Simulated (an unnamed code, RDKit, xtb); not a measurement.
# C4H8OSSe: which of the isomers drawn lies lowest?

Which of a sample of isomers of C4H8OSSe is the most stable in the gas at 298.15 K, and what are its properties? The sample is small against all isomers, and the most stable one of this formula need not be in it.

Plan: many cheap relaxations first (GFN2-xTB), then density-functional screening, relaxation at B3LYP-D3(BJ)/def2-SVP, vibrations (at GFN2-xTB) and a final energy. The numbers are computed, not measured.

### Step 1. Drawing up candidates

Isomers were taken from a list of plausible structures; this is a sample, not all of them. That gives 14 candidates.

| label | SMILES | spin |
| --- | --- | --- |
| c052 | C[Se]CSCC=O | singlet |
| c053 | CS[C@@H]1OCC[Se]1 | singlet |
| c082 | COC(=S)C[Se]C | singlet |
| c308 | COC(=S)[C@H](C)[SeH] | singlet |
| c310 | CO[C@@H]1[Se]C[C@@H]1S | singlet |
| c414 | C[S@](=O)C1C[Se]C1 | singlet |
| c459 | C[S@](=O)/C=C\C[SeH] | singlet |
| c515 | C[Se]COC(C)=S | singlet |
| c694 | C[Se]/C=C\[S@](C)=O | singlet |
| c721 | C=C[Se]C[S@](C)=O | singlet |
| c745 | CC(=S)C[Se@](C)=O | singlet |
| c786 | C[Se][C@@H]1CC[S@]1=O | singlet |
| c821 | C[Se]CC(=O)CS | singlet |
| c885 | CC[Se]C(=S)OC | singlet |

Candidates are built by distance geometry, with a force field where one applies, in up to four conformers (letters a to d).

### Step 2. Search with GFN2-xTB

All 51 starts are relaxed the same way. One of them, c721a (taken from a list of plausible isomers, embedded by distance geometry and UFF), in full:

start.xyz

```xyz
15
c721a
C      3.079394     0.536007    -1.321132
C      2.456778    -0.616063    -1.041582
C      0.255350    -0.375001     0.631343
C      0.674749     1.856724     2.366618
O     -1.234949     1.823976     0.558238
S      0.251760     1.406669     0.679019
Se     2.102084    -1.051276     0.797648
H      3.243665     0.790973    -2.354448
H      3.325407     1.231024    -0.546645
H      2.240307    -1.350613    -1.811360
H     -0.361209    -0.740190     1.519748
H     -0.220869    -0.713854    -0.277426
H      0.001924     1.356962     3.082739
H      1.756675     1.567450     2.582387
H      0.583010     2.998499     2.488128
```

Started as:

```bash
$ xtb start.xyz --gfn 2 --opt
```

Output, cut to the lines that bear on the results:

```text
* xtb version 6.7.1
[...]
          :  # basis functions                  48          :
[...]
          :  # electrons                        42          :
[...]
          :  Hamiltonian                  GFN2-xTB          :
[...]
          :  net charge                          0          :
          :  unpaired electrons                  0          :
[...]
   *** convergence criteria satisfied after 13 iterations ***
[...]
   *** GEOMETRY OPTIMIZATION CONVERGED AFTER 41 ITERATIONS ***
[...]
   *** convergence criteria satisfied after 3 iterations ***
[...]
         ::                     SUMMARY                     ::
         :::::::::::::::::::::::::::::::::::::::::::::::::::::
         :: total energy             -23.054570334898 Eh    ::
         :: gradient norm              0.000824115245 Eh/a0 ::
         :: HOMO-LUMO gap              3.687918405902 eV    ::
         ::.................................................::
         :: SCC energy               -23.289450687012 Eh    ::
         :: -> isotropic ES            0.039353698042 Eh    ::
         :: -> anisotropic ES          0.001233968003 Eh    ::
         :: -> anisotropic XC          0.011804842928 Eh    ::
         :: -> dispersion             -0.012305180651 Eh    ::
         :: repulsion energy           0.234880352114 Eh    ::
         :: add. restraining           0.000000000000 Eh    ::
         :: total charge              -0.000000000000 e     ::
         :::::::::::::::::::::::::::::::::::::::::::::::::::::
[...]
        21        2.0000           -0.3718511             -10.1186 (HOMO)
        22                         -0.2363226              -6.4307 (LUMO)
[...]
     #   Z          covCN         q      C6AA      α(0)
     1   6          2.877    -0.088    30.196     9.008
     2   6          2.880    -0.009    28.233     8.711
     3   6          3.780    -0.063    21.733     6.641
     4   6          3.742    -0.132    23.115     6.859
     5   8          0.860    -0.481    23.364     6.481
     6  16          2.892     0.399   125.858    18.882
     7  34          2.088    -0.138   240.388    27.016
     8   1          0.926     0.054     2.273     2.358
     9   1          0.926     0.059     2.214     2.327
    10   1          0.926     0.056     2.250     2.346
    11   1          0.925     0.071     2.074     2.252
    12   1          0.925     0.070     2.084     2.257
    13   1          0.925     0.070     2.089     2.260
    14   1          0.925     0.067     2.121     2.277
[...]
     #   Z sym  total        # sym  WBO       # sym  WBO       # sym  WBO
 ---------------------------------------------------------------------------
     1   6      3.990 --     2      1.924     9      0.968     8      0.967
                             7      0.122
     2   6      3.970 --     1      1.924     7      1.075    10      0.948
     3   6      3.973 --     7      1.031    11      0.958    12      0.957
                             6      0.921
     4   6      3.986 --    13      0.979    15      0.978    14      0.975
                             6      0.957
     5   8      2.015 --     6      1.829
     6  16      3.769 --     5      1.829     4      0.957     3      0.921
     7  34      2.383 --     2      1.075     3      1.031     1      0.122
     8   1      0.997 --     1      0.967
     9   1      0.996 --     1      0.968
    10   1      0.997 --     2      0.948
[...]
molecular dipole:
                 x           y           z       tot (Debye)
 q only:        1.195       0.100      -0.034
   full:        0.880       0.011       0.118       2.258
molecular quadrupole (traceless):
[...]
          | TOTAL ENERGY              -23.054570334898 Eh   |
          | GRADIENT NORM               0.000824115245 Eh/α |
          | HOMO-LUMO GAP               3.687918405902 eV   |
           -------------------------------------------------
[...]
```

### Step 3. Distinct minima at GFN2-xTB

51 of the 51 relaxations converged; 3 ended on a minimum already found. 48 distinct structures remain, the lowest 22 here:

| label | start | SMILES after | spin | energy (kcal/mol) |
| --- | --- | --- | --- | --- |
| c053d | drawn | CS[C@@H]1OCC[Se]1 | singlet | 0.0 |
| c308b | drawn | COC(=S)[C@H](C)[SeH] | singlet | 1.1 |
| c053b | drawn | CS[C@@H]1OCC[Se]1 | singlet | 1.1 |
| c885d | drawn | CC[Se]C(=S)OC | singlet | 1.2 |
| c053c | drawn | CS[C@@H]1OCC[Se]1 | singlet | 1.4 |
| c308a | drawn | COC(=S)[C@H](C)[SeH] | singlet | 2.0 |
| c053a | drawn | CS[C@@H]1OCC[Se]1 | singlet | 3.3 |
| c885b | drawn | CC[Se]C(=S)OC | singlet | 4.4 |
| c082d | drawn | COC(=S)C[Se]C | singlet | 4.4 |
| c082a | drawn | COC(=S)C[Se]C | singlet | 5.1 |
| c515c | drawn | C[Se]COC(C)=S | singlet | 5.1 |
| c885a | drawn | CC[Se]C(=S)OC | singlet | 5.1 |
| c082c | drawn | COC(=S)C[Se]C | singlet | 5.7 |
| c308c | drawn | COC(=S)[C@H](C)[SeH] | singlet | 7.6 |
| c310b | drawn | CO[C@@H]1[Se]C[C@@H]1S | singlet | 8.1 |
| c082b | drawn | COC(=S)C[Se]C | singlet | 8.9 |
| c515b | drawn | C[Se]COC(C)=S | singlet | 10.5 |
| c310a | drawn | CO[C@@H]1[Se]C[C@@H]1S | singlet | 10.9 |
| c821d | drawn | C[Se]CC(=O)CS | singlet | 12.8 |
| c821b | drawn | C[Se]CC(=O)CS | singlet | 12.8 |
| c515a | drawn | C[Se]COC(C)=S | singlet | 13.1 |
| c821c | drawn | C[Se]CC(=O)CS | singlet | 13.5 |

### Step 4. Screening with a density functional

A choice of the minima (the low ones first, few conformers of a pattern, up to a cap) and the lowest that fell apart get a single point at r2SCAN-D4/def2-SVP on the tight-binding geometry, and one at HF/STO-3G for comparison. The lowest singlets are also tried as triplets at the same geometry (label ending in t). Within 30 kcal/mol but not screened, among others: c053c, c053a, c885a, c082c, c308c, c082b, c515a, c821c, c821a, c786a and 11 more. The first, c053d:

input.yaml

```yaml
crystal:
  periodic: [false, false, false]
  atoms:
    - {symbol: C, position_ang: [1.506963, 2.759100, -1.069960]}
    - {symbol: C, position_ang: [-0.816798, 1.497292, -0.428084]}
    - {symbol: C, position_ang: [-1.947768, -0.327869, -1.174127]}
    - {symbol: C, position_ang: [-2.726984, 0.583244, -2.120867]}
    - {symbol: O, position_ang: [-1.558698, 0.429032, -0.047512]}
    - {symbol: S, position_ang: [0.894796, 1.065793, -0.929512]}
    - {symbol: Se, position_ang: [-1.843098, 2.332531, -1.976026]}
    - {symbol: H, position_ang: [0.841897, 3.316842, -1.731182]}
    - {symbol: H, position_ang: [1.546075, 3.219363, -0.086198]}
    - {symbol: H, position_ang: [2.501095, 2.702163, -1.500555]}
    - {symbol: H, position_ang: [-0.754582, 2.217737, 0.389721]}
    - {symbol: H, position_ang: [-1.057894, -0.732227, -1.673115]}
    - {symbol: H, position_ang: [-2.564600, -1.147536, -0.803748]}
    - {symbol: H, position_ang: [-3.761660, 0.706557, -1.800375]}
    - {symbol: H, position_ang: [-2.692861, 0.237124, -3.151376]}
basis:
  gaussian: {orbitals: def2-SVP}
hamiltonian: {xc: r2scan, dispersion: d4}
scf: {lower_state_search: off}
```

Started as:

```bash
$ dft run input.yaml --threads 4 --pin off --max-ram 7830MiB --events-out events.jsonl --progress --plain --runs-dir runs
```

Output, cut to the lines that bear on the results:

```text
Warning: RAYON_NUM_THREADS=4 ignored (pool sized by the plan → 4); use --threads N
Functional definition: r2SCAN
  name "r2SCAN"
[...]
1790 factors; their error is unknown
[...]
mean field -82489.41132357 eV, -3031.4299528099 hartree, gradient 6.0e-6 eV, S^2 0.000000; 0 other end points of the search recorded, 0 dependent functions left out
reference -82489.41133411 eV, -3031.4299531973 hartree; 45, 45 occupied and 115, 115 virtual orbitals, 1790 factors
Total energy: -82489.52518918 eV, -3031.4341372938 hartree
Checks for a lower state left out: stability, starts, cluster_reference, orbital_swaps, neighbouring_geometries, increment
```

It took 2.5 s on 4 threads of Arm Neoverse V1, shared host; peak memory 0.24 GiB.

Relative energies in kcal/mol, each column from its lowest structure that stays in one piece:

| label | SMILES | spin | GFN2-xTB | HF/STO-3G | r2SCAN-D4/def2-SVP |
| --- | --- | --- | --- | --- | --- |
| c885d | CC[Se]C(=S)OC | singlet | 1.2 | 29.3 | 0.0 |
| c308a | COC(=S)[C@H](C)[SeH] | singlet | 2.0 | 39.0 | 1.4 |
| c082d | COC(=S)C[Se]C | singlet | 4.4 | 35.2 | 2.4 |
| c308b | COC(=S)[C@H](C)[SeH] | singlet | 1.1 | 42.5 | 3.6 |
| c821d | C[Se]CC(=O)CS | singlet | 12.8 | 32.9 | 4.2 |
| c053b | CS[C@@H]1OCC[Se]1 | singlet | 1.1 | 0.0 | 4.5 |
| c885b | CC[Se]C(=S)OC | singlet | 4.4 | 34.4 | 4.6 |
| c515c | C[Se]COC(C)=S | singlet | 5.1 | 34.0 | 4.6 |
| c821b | C[Se]CC(=O)CS | singlet | 12.8 | 32.0 | 4.7 |
| c082a | COC(=S)C[Se]C | singlet | 5.1 | 37.2 | 6.7 |
| c053d | CS[C@@H]1OCC[Se]1 | singlet | 0.0 | 3.1 | 8.4 |
| c515b | C[Se]COC(C)=S | singlet | 10.5 | 39.4 | 12.9 |
| c310b | CO[C@@H]1[Se]C[C@@H]1S | singlet | 8.1 | 24.6 | 15.8 |
| c310a | CO[C@@H]1[Se]C[C@@H]1S | singlet | 10.9 | 27.3 | 18.3 |
| c786b | C[Se][C@@H]1CC[S@]1=O | singlet | 18.3 | 122.6 | 42.2 |
| c786c | C[Se][C@@H]1CC[S@]1=O | singlet | 19.1 | 123.8 | 43.0 |
| c308at | COC(=S)[C@H](C)[SeH] | triplet | – | – | 66.8 |
| c082dt | COC(=S)C[Se]C | triplet | – | – | 66.9 |
| c885dt | CC[Se]C(=S)OC | triplet | – | – | 79.4 |

Measured from c885d, GFN2-xTB misplaces c786c by 25 kcal/mol against r2SCAN-D4/def2-SVP, so minima dropped on its energies alone could hide the lowest isomer.

### Step 5. Relaxing the best candidates

6 candidates are relaxed at B3LYP-D3(BJ)/def2-SVP (chosen among the lowest in one piece, one conformer a pattern). The first, c885d:

input.yaml

```yaml
crystal:
  periodic: [false, false, false]
  atoms:
    - {symbol: C, position_ang: [-1.285073, 3.272967, 0.409352]}
    - {symbol: C, position_ang: [-1.240532, 1.777141, 0.177164]}
    - {symbol: C, position_ang: [0.199016, -0.654013, -0.527568]}
    - {symbol: C, position_ang: [1.270454, -2.657035, -1.121472]}
    - {symbol: O, position_ang: [1.334938, -1.285480, -0.771633]}
    - {symbol: S, position_ang: [-1.293292, -1.295283, -0.580544]}
    - {symbol: Se, position_ang: [0.613879, 1.145848, -0.105064]}
    - {symbol: H, position_ang: [-2.316711, 3.588379, 0.548670]}
    - {symbol: H, position_ang: [-0.715968, 3.545102, 1.296186]}
    - {symbol: H, position_ang: [-0.871366, 3.807652, -0.443561]}
    - {symbol: H, position_ang: [-1.629178, 1.223262, 1.033141]}
    - {symbol: H, position_ang: [-1.797199, 1.489363, -0.716068]}
    - {symbol: H, position_ang: [2.297467, -2.978537, -1.275306]}
    - {symbol: H, position_ang: [0.802968, -3.232539, -0.319586]}
    - {symbol: H, position_ang: [0.686501, -2.788830, -2.035587]}
basis:
  gaussian: {orbitals: def2-SVP}
hamiltonian: {xc: {name: B3LYP}, dispersion: d3bj}
scf: {lower_state_search: "off"}
relax: {f_tol: 0.006}
```

Started as:

```bash
$ dft run input.yaml --threads 4 --pin off --max-ram 7830MiB --events-out events.jsonl --progress --plain --runs-dir runs
```

Output, cut to the lines that bear on the results:

```text
Warning: RAYON_NUM_THREADS=4 ignored (pool sized by the plan → 4); use --threads N
[...]
Functional definition: B3LYP
  name "B3LYP"
[...]
1745 factors; integrals over basis functions are off by at most 3.0e-4 eV
[...]
mean field -82495.56341532 eV, -3031.6560380117 hartree, gradient 2.2e-6 eV, S^2 0.000000; 0 other end points of the search recorded, 0 dependent functions left out
[...]
reference -82495.56370327 eV, -3031.6560485937 hartree; 45, 45 occupied and 115, 115 virtual orbitals, 1745 factors
relax step   1: F+E_penalty+E_count = -82496.30250222 eV  Δ(F+E_penalty+E_count) = +0.000e0 eV  max|allowed force component| = 6.735e-1 eV/Å  Δτ_max = 0.0000 Å  (18 SCF iters, accepted)
[...]
relax step   3: F+E_penalty+E_count = -82496.34823508 eV  Δ(F+E_penalty+E_count) = -2.679e-3 eV  max|allowed force component| = 1.323e-1 eV/Å  Δτ_max = 0.0333 Å  (22 SCF iters, accepted)
[...]
Atom 6 at     0.556484     1.159272    -0.202376 Å, force    -0.000801     0.000114     0.000280 eV/Å
Atom 7 at    -2.288048     3.644084     0.628060 Å, force    -0.000471     0.000147    -0.000037 eV/Å
Atom 8 at    -0.667134     3.512551     1.347745 Å, force     0.000114     0.000303    -0.000213 eV/Å
Atom 9 at    -0.847274     3.886366    -0.385899 Å, force     0.000290    -0.000022     0.000301 eV/Å
Atom 10 at    -1.681234     1.202333     0.950186 Å, force    -0.000452     0.000005    -0.000820 eV/Å
Atom 11 at    -1.859812     1.574106    -0.774651 Å, force    -0.000399    -0.000274     0.000596 eV/Å
Atom 12 at     2.359307    -2.949757    -1.269565 Å, force     0.000234    -0.000632    -0.000176 eV/Å
Atom 13 at     0.883243    -3.258713    -0.269461 Å, force     0.000419    -0.000364    -0.000403 eV/Å
Atom 14 at     0.708359    -2.884463    -2.007260 Å, force     0.000100    -0.000733     0.000839 eV/Å
Dipole moment:     0.129252     0.033149    -0.006019 e Å
Checks for a lower state left out: stability, starts, cluster_reference, orbital_swaps, neighbouring_geometries, increment
```

Wall time 31 s (4 threads of Arm Neoverse V1, shared host); peak memory 0.47 GiB.

Energy change by step (eV): 0.0000, -0.0431, -0.0457, -0.0477, -0.0481, -0.0483, -0.0485, -0.0485, -0.0486, -0.0486.

After the run. Bond lengths: C1–C2 1.523 Å, C3–O5 1.331 Å, C4–O5 1.428 Å, C3–S6 1.641 Å, C2–Se7 1.969 Å, C3–Se7 1.915 Å, C1–H8 1.102 Å, C1–H9 1.101 Å, C1–H10 1.101 Å, C2–H11 1.098 Å, C2–H12 1.098 Å, C4–H13 1.097 Å, C4–H14 1.100 Å, C4–H15 1.100 Å. Some angles: C1–C2–Se7 110.2°, C3–O5–C4 119.2°, O5–C3–S6 126.3°, O5–C3–Se7 106.8°, S6–C3–Se7 126.8°, C2–Se7–C3 98.5°, C1–C2–H11 112.5°, C1–C2–H12 112.5°, Se7–C2–H11 106.8°, Se7–C2–H12 106.8°.

### Step 6. Ranking at B3LYP-D3(BJ)/def2-SVP

| label | spin | r2SCAN-D4/def2-SVP (kcal/mol) | B3LYP-D3(BJ)/def2-SVP, relaxed (kcal/mol) | time |
| --- | --- | --- | --- | --- |
| c821d | singlet | 4.2 | 0.0 | 88 s |
| c308a | singlet | 1.4 | 0.3 | 43 s |
| c885d | singlet | 0.0 | 0.4 | 31 s |
| c082d | singlet | 2.4 | 1.5 | 41 s |
| c515c | singlet | 4.6 | 3.8 | 2.2 min |
| c053b | singlet | 4.5 | 4.5 | 26 s |

c821d: Bond lengths: C2–C3 1.511 Å, C3–C4 1.529 Å, C3–O5 1.210 Å, C4–S6 1.830 Å, C1–Se7 1.962 Å, C2–Se7 1.982 Å, C1–H8 1.099 Å, C1–H9 1.099 Å, C1–H10 1.098 Å, C2–H11 1.099 Å, C2–H12 1.098 Å, C4–H13 1.104 Å, C4–H14 1.097 Å, S6–H15 1.355 Å. Some angles: C2–C3–C4 116.9°, C2–C3–O5 122.2°, C4–C3–O5 120.9°, C3–C2–Se7 110.4°, C3–C4–S6 112.5°, C1–Se7–C2 99.6°, C3–C2–H11 113.1°, C3–C2–H12 109.4°, Se7–C2–H11 109.0°, Se7–C2–H12 104.1°.

c308a: Bond lengths: C2–C3 1.508 Å, C3–C4 1.526 Å, C1–O5 1.424 Å, C2–O5 1.333 Å, C2–S6 1.641 Å, C3–Se7 1.999 Å, C1–H8 1.097 Å, C1–H9 1.100 Å, C1–H10 1.101 Å, C3–H11 1.096 Å, C4–H12 1.099 Å, C4–H13 1.099 Å, C4–H14 1.103 Å, Se7–H15 1.476 Å. Some angles: C2–C3–C4 113.5°, C2–C3–Se7 108.9°, C4–C3–Se7 112.5°, C3–C2–O5 110.7°, C3–C2–S6 124.0°, O5–C2–S6 125.3°, C1–O5–C2 119.6°, C2–C3–H11 107.3°, C4–C3–H11 111.3°, Se7–C3–H11 102.7°.

c885d: Bond lengths: C1–C2 1.523 Å, C3–O5 1.331 Å, C4–O5 1.428 Å, C3–S6 1.641 Å, C2–Se7 1.969 Å, C3–Se7 1.915 Å, C1–H8 1.102 Å, C1–H9 1.101 Å, C1–H10 1.101 Å, C2–H11 1.098 Å, C2–H12 1.098 Å, C4–H13 1.097 Å, C4–H14 1.100 Å, C4–H15 1.100 Å. Some angles: C1–C2–Se7 110.2°, C3–O5–C4 119.2°, O5–C3–S6 126.3°, O5–C3–Se7 106.8°, S6–C3–Se7 126.8°, C2–Se7–C3 98.5°, C1–C2–H11 112.5°, C1–C2–H12 112.5°, Se7–C2–H11 106.8°, Se7–C2–H12 106.8°.

c082d: Bond lengths: C2–C3 1.496 Å, C1–O5 1.424 Å, C2–O5 1.330 Å, C2–S6 1.648 Å, C3–Se7 1.985 Å, C4–Se7 1.959 Å, C1–H8 1.097 Å, C1–H9 1.101 Å, C1–H10 1.101 Å, C3–H11 1.095 Å, C3–H12 1.099 Å, C4–H13 1.099 Å, C4–H14 1.098 Å, C4–H15 1.098 Å. Some angles: C2–C3–Se7 110.3°, C3–C2–O5 110.7°, C3–C2–S6 124.0°, O5–C2–S6 125.3°, C1–O5–C2 119.5°, C3–Se7–C4 97.4°, C2–C3–H11 111.3°, C2–C3–H12 110.7°, Se7–C3–H11 108.6°, Se7–C3–H12 105.0°.

### Step 7. Vibrations and thermal terms

The lowest few in one piece go on as finalists (c053b drops out). In this search the thermal terms come from GFN2-xTB at its own nearest minimum. The first, c821d:

start.xyz

```xyz
15
c821d
C     -1.849105    -1.074430    -1.734892
C      0.242460     0.222520     0.001640
C      0.207133    -0.916006     0.993734
C      0.466398    -2.319824     0.444765
O     -0.009289    -0.739881     2.171028
S     -0.752624    -3.544139     1.048672
Se    -1.573896     0.575717    -0.709773
H     -2.785222    -0.924612    -2.290916
H     -1.030193    -1.228331    -2.451883
H     -1.958556    -1.939160    -1.066527
H      0.926603     0.041200    -0.839654
H      0.511517     1.151454     0.522179
H      1.484678    -2.607663     0.758833
H      0.437278    -2.343730    -0.651749
H     -0.814661    -3.001497     2.288290
```

Started as:

```bash
$ xtb start.xyz --gfn 2 --ohess tight
```

Output, cut to the lines that bear on the results:

```text
* xtb version 6.7.1
[...]
          :  # basis functions                  48          :
[...]
          :  # electrons                        42          :
[...]
          :  Hamiltonian                  GFN2-xTB          :
[...]
          :  net charge                          0          :
          :  unpaired electrons                  0          :
[...]
   *** convergence criteria satisfied after 12 iterations ***
[...]
   *** GEOMETRY OPTIMIZATION CONVERGED AFTER 38 ITERATIONS ***
[...]
   *** convergence criteria satisfied after 3 iterations ***
[...]
         ::                     SUMMARY                     ::
         :::::::::::::::::::::::::::::::::::::::::::::::::::::
         :: total energy             -23.098695756490 Eh    ::
         :: gradient norm              0.000334560946 Eh/a0 ::
         :: HOMO-LUMO gap              2.391263632832 eV    ::
         ::.................................................::
         :: SCC energy               -23.312032538088 Eh    ::
         :: -> isotropic ES            0.029488861077 Eh    ::
         :: -> anisotropic ES          0.001881998750 Eh    ::
         :: -> anisotropic XC          0.011305398746 Eh    ::
         :: -> dispersion             -0.012058145618 Eh    ::
         :: repulsion energy           0.213336781599 Eh    ::
         :: add. restraining           0.000000000000 Eh    ::
         :: total charge               0.000000000000 e     ::
         :::::::::::::::::::::::::::::::::::::::::::::::::::::
[...]
        21        2.0000           -0.3758998             -10.2288 (HOMO)
        22                         -0.2880226              -7.8375 (LUMO)
[...]
molecular dipole:
                 x           y           z       tot (Debye)
 q only:        0.452       0.197      -1.052
   full:        0.782       0.197      -1.183       3.639
molecular quadrupole (traceless):
[...]
          | TOTAL ENERGY              -23.098695756491 Eh   |
          | TOTAL ENTHALPY            -22.980264354921 Eh   |
          | TOTAL FREE ENERGY         -23.027667447771 Eh   |
          | GRADIENT NORM               0.000334582044 Eh/α |
[...]
```

### Step 8. Thermal terms of the finalists

As xtb prints them, at 298.15 K, with its own treatment of low modes:

| label | SMILES | spin | lowest mode (cm⁻¹) | zero-point (kcal/mol) | G − E (kcal/mol) |
| --- | --- | --- | --- | --- | --- |
| c821d | C[Se]CC(=O)CS | singlet | 25 | 67.5 | 44.6 |
| c308a | COC(=S)[C@H](C)[SeH] | singlet | 20 | 68.7 | 46.1 |
| c885d | CC[Se]C(=S)OC | singlet | 34 | 70.4 | 47.5 |
| c082d | COC(=S)C[Se]C | singlet | 39 | 69.7 | 46.8 |
| c515c | C[Se]COC(C)=S | singlet | 8i | 69.2 | 45.6 |

c515c keeps an imaginary mode, a small one that points to a nearly free motion; the harmonic terms are rough for it.

(Part 1 of 2 ends here.)
